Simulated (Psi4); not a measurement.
**GaHCl2O (SMILES [OH][Ga]([Cl])[Cl]): TPSSh/def2-SVP**

What is the vertical ionisation energy of GaHCl2O at TPSSh/def2-SVP? 

The results are computed with Psi4 1.11.

1 further run of the same task is left out (it didn't finish).

## 1. The molecule

GaHCl2O: 5 atoms, total charge 0, spin state singlet. SMILES: `[OH][Ga]([Cl])[Cl]`. Geometry: relaxed at PBE0-D4/def2-TZVP.

Bond lengths: O1–Ga2 1.765 Å, Ga2–Cl3 2.109 Å, Ga2–Cl4 2.123 Å, O1–H5 0.961 Å. Angles: O1–Ga2–Cl3 118.8°, O1–Ga2–Cl4 120.6°, Cl3–Ga2–Cl4 120.6°, Ga2–O1–H5 112.9°.

## 2. Energy and gradient at TPSSh/def2-SVP

Input file cl2gaho.dat:

```
memory 2200 MB

molecule {
  0 1
  O      0.254500     1.354600     0.245900
  Ga     0.118500    -0.394500     0.056800
  Cl     1.500000    -1.634900     1.057700
  Cl    -1.407900    -1.236300    -1.155800
  H     -0.415200     1.837400    -0.246000
  symmetry c1
  no_reorient
  no_com
}

set {
  basis def2-SVP
  reference rks
  puream true
  e_convergence 1e-09
  d_convergence 1e-08
  scf_type pk
  dft_radial_points 99
  dft_spherical_points 590
}

result, w = gradient("tpssh", return_wfn=True)
oeprop(w, "DIPOLE", "MULLIKEN_CHARGES", "MAYER_INDICES", title="TPSSH")
```

Run with:

```console
psi4 cl2gaho.dat cl2gaho.out -n 1
```

cl2gaho.out:

```text
[...]
  Running in c1 symmetry.
[...]
  Nuclear repulsion =  438.684256215280755
[...]
  Multiplicity = 1
[...]
  Nalpha       = 37
  Nbeta        = 37
[...]
    Number of basis functions: 87
[...]
   @RKS iter   1: -2918.63972740661984   -1.28606e+00   3.03883e-02 DIIS/ADIIS
[...]
   @RKS iter  14: -2920.63633658580284   -5.00222e-12   2.51486e-09 DIIS
[...]
  @RKS Final Energy: -2920.63633658580284
   => Energetics <=
    Nuclear Repulsion Energy =            438.6842562152807545
    One-Electron Energy =               -4932.7406551261910863
    Two-Electron Energy =                1700.3302231417776511
    DFT Exchange-Correlation Energy =    -126.9101608166698014
    Empirical Dispersion Energy =           0.0000000000000000
    VV10 Nonlocal Energy =                  0.0000000000000000
    Total Energy =                      -2920.6363365858028374
[...]
  -Total Gradient:
     Atom            X                  Y                   Z
    ------   -----------------  -----------------  -----------------
       1       -0.007065842012    -0.000024142869    -0.005424641045
       2        0.000381426671    -0.001731585478     0.000203647825
       3       -0.004565517343     0.003946000497    -0.003315771411
       4        0.004725379345     0.002728060537     0.003763359969
       5        0.006520916739    -0.004928163084     0.004770158979
[...]
 Multipole Moments:
 ------------------------------------------------------------------------------------
     Multipole            Electronic (a.u.)      Nuclear  (a.u.)        Total (a.u.)
 ------------------------------------------------------------------------------------
 L = 1.  Multiply by 2.5417464519 to convert [e a0] to [Debye]
 Dipole X            :        -13.3299735           12.9635212           -0.3664523
 Dipole Y            :         91.8428829          -91.3979269            0.4449560
 Dipole Z            :         -3.6891588            3.4285301           -0.2606287
 Magnitude           :                                                    0.6326140
[...]
  Mulliken Charges: (a.u.)
   Center  Symbol    Alpha    Beta     Spin     Total
       1     O     4.20192  4.20192  0.00000 -0.40385
       2    GA    15.17559 15.17559  0.00000  0.64881
       3    CL     8.60757  8.60757  0.00000 -0.21514
       4    CL     8.61612  8.61612  0.00000 -0.23223
       5     H     0.39880  0.39880  0.00000  0.20240
   Total alpha = 37.00000, Total beta = 37.00000, Total charge =  0.00000
  Mayer Bond Indices:
[...]
```

It took 21 s on 1 thread of Intel Xeon 6975P-C (Granite Rapids), shared host; peak memory 0.93 GiB.

## 3. The doublet cation

Input file cl2gaho.json:

```json
{
  "schema_name": "qcschema_input",
  "schema_version": 1,
  "molecule": {
    "schema_name": "qcschema_molecule",
    "schema_version": 2,
    "symbols": ["O", "Ga", "Cl", "Cl", "H"],
    "geometry": [0.4809353, 2.55982301, 0.46468365, 0.22393255, -0.74549696, 0.10733644, 2.83458919, -3.08951324, 1.99876332, -2.66054541, -2.33626841, -2.18414545, -0.78461429, 3.47218278, -0.46487263],
    "molecular_charge": 1,
    "molecular_multiplicity": 2,
    "fix_symmetry": "c1"
  },
  "driver": "gradient",
  "model": {
    "method": "tpssh",
    "basis": "def2-SVP"
  },
  "keywords": {
    "reference": "uks",
    "puream": true,
    "e_convergence": 1e-09,
    "d_convergence": 1e-08,
    "scf_type": "pk",
    "dft_radial_points": 99,
    "dft_spherical_points": 590,
    "maxiter": 100
  }
}
```

Run with:

```console
psi4 --qcschema cl2gaho.json -n 1 --memory 2200MB
```

stdout (excerpt; [...] marks lines left out):

```text
[...]
  Running in c1 symmetry.
[...]
  Nuclear repulsion =  438.684256498237346
[...]
  Multiplicity = 2
[...]
  Nalpha       = 37
  Nbeta        = 36
[...]
    Number of basis functions: 87
[...]
   @UKS iter   1: -2918.15432630507667   -8.00659e-01   3.06353e-02 DIIS/ADIIS
[...]
   @UKS iter  35: -2920.22543759536438   -1.81899e-12   1.32410e-09 DIIS
[...]
   @S^2 Observed:                7.559832424E-01
[...]
  @UKS Final Energy: -2920.22543759536438
   => Energetics <=
    Nuclear Repulsion Energy =            438.6842564982373460
    One-Electron Energy =               -4914.6316922636360687
    Two-Electron Energy =                1682.2874948208568640
    DFT Exchange-Correlation Energy =    -126.5654966508224391
    Empirical Dispersion Energy =           0.0000000000000000
    VV10 Nonlocal Energy =                  0.0000000000000000
    Total Energy =                      -2920.2254375953643830
[...]
 Multipole Moments:
 ------------------------------------------------------------------------------------
     Multipole            Electronic (a.u.)      Nuclear  (a.u.)        Total (a.u.)
 ------------------------------------------------------------------------------------
 L = 1.  Multiply by 2.5417464519 to convert [e a0] to [Debye]
 Dipole X            :          0.1443593           -0.5305625           -0.3862032
 Dipole Y            :         -1.3159987            1.9761843            0.6601856
 Dipole Z            :          0.0271244           -0.3124848           -0.2853604
 Magnitude           :                                                    0.8163507
[...]
  -Total Gradient:
     Atom            X                  Y                   Z
    ------   -----------------  -----------------  -----------------
       1       -0.008844676621    -0.006693606959    -0.012731002038
       2       -0.000131255034     0.011224670904     0.002129679241
       3       -0.007386130034     0.007513823575    -0.004478512827
       4        0.006279296806     0.005016597864     0.003784291899
       5        0.010076170600    -0.017074470335     0.011295247588
[...]
```

The result, in JSON:

```text
{
 "driver": "gradient",
 "model": {
  "method": "tpssh",
  "basis": "def2-SVP"
 },
 "success": true,
 "return_result": [-0.008844676621106828, -0.006693606958755628, -0.012731002037705386, -0.00013125503396211984, 0.01122467090435609, 0.002129679240992212, -0.007386130034304106, 0.007513823575450426, -0.004478512826841585, 0.006279296805604545, 0.005016597864172884, 0.003784291898596401, 0.010076170599963574, -0.017074470335157188, 0.011295247587947338],
 "properties": {
  "calcinfo_nbasis": 87,
  "calcinfo_nmo": 87,
  "calcinfo_nalpha": 37,
  "calcinfo_nbeta": 36,
  "calcinfo_natom": 5,
  "nuclear_repulsion_energy": 438.68425649823735,
  "return_energy": -2920.2254375953644,
  "return_gradient": [-0.008844676621106828, -0.006693606958755628, -0.012731002037705386, -0.00013125503396211984, 0.01122467090435609, 0.002129679240992212, -0.007386130034304106, 0.007513823575450426, -0.004478512826841585, 0.006279296805604545, 0.005016597864172884, 0.003784291898596401, 0.010076170599963574, -0.017074470335157188, 0.011295247587947338],
  "scf_one_electron_energy": -4914.631692263636,
  "scf_two_electron_energy": 1682.2874948208569,
  "scf_xc_energy": -126.56549665082244,
  "scf_dipole_moment": [-0.3862031835187425, 0.6601855989239149, -0.2853603913325047],
  "scf_total_energy": -2920.2254375953644,
  "scf_total_gradient": [-0.008844676621106828, -0.006693606958755628, -0.012731002037705386, -0.00013125503396211984, 0.01122467090435609, 0.002129679240992212, -0.007386130034304106, 0.007513823575450426, -0.004478512826841585, 0.006279296805604545, 0.005016597864172884, 0.003784291898596401, 0.010076170599963574, -0.017074470335157188, 0.011295247587947338],
  "scf_iterations": 35
 }
}
```

Wall time 61 s (1 thread of Intel Xeon 6975P-C (Granite Rapids), shared host); peak memory 0.93 GiB.

## 4. Outcome

At TPSSh/def2-SVP:

| quantity | value |
| --- | --- |
| singlet GaHCl2O: total energy | -2920.63634 Eh |
| singlet GaHCl2O: dipole moment | 1.61 D |
| singlet GaHCl2O: HOMO energy | -8.45 eV |
| singlet GaHCl2O: LUMO energy | -1.83 eV |
| singlet GaHCl2O: HOMO–LUMO gap | 6.62 eV |
| singlet GaHCl2O: largest force on an atom | 0.487 eV/Å |
| doublet cation: total energy | -2920.22544 Eh |
| doublet cation: HOMO energy (highest over α and β) | -14.46 eV |
| doublet cation: LUMO energy (lowest over α and β) | -13.89 eV |
| doublet cation: ⟨S²⟩ | 0.756 |
| doublet cation: largest force on an atom | 1.173 eV/Å |
| vertical ionisation energy (to the doublet cation) | 11.181 eV |

What this shows: Removing an electron at fixed nuclei costs 11.18 eV (258 kcal/mol). The largest force (singlet GaHCl2O) is 0.49 eV/Å: the shape isn't a stationary point for this species at this level. The negative HOMO energy of the first species, 8.45 eV, lies 2.73 eV below that difference. Mulliken charges (singlet GaHCl2O) run from -0.40 on O1 to +0.65 on Ga2.
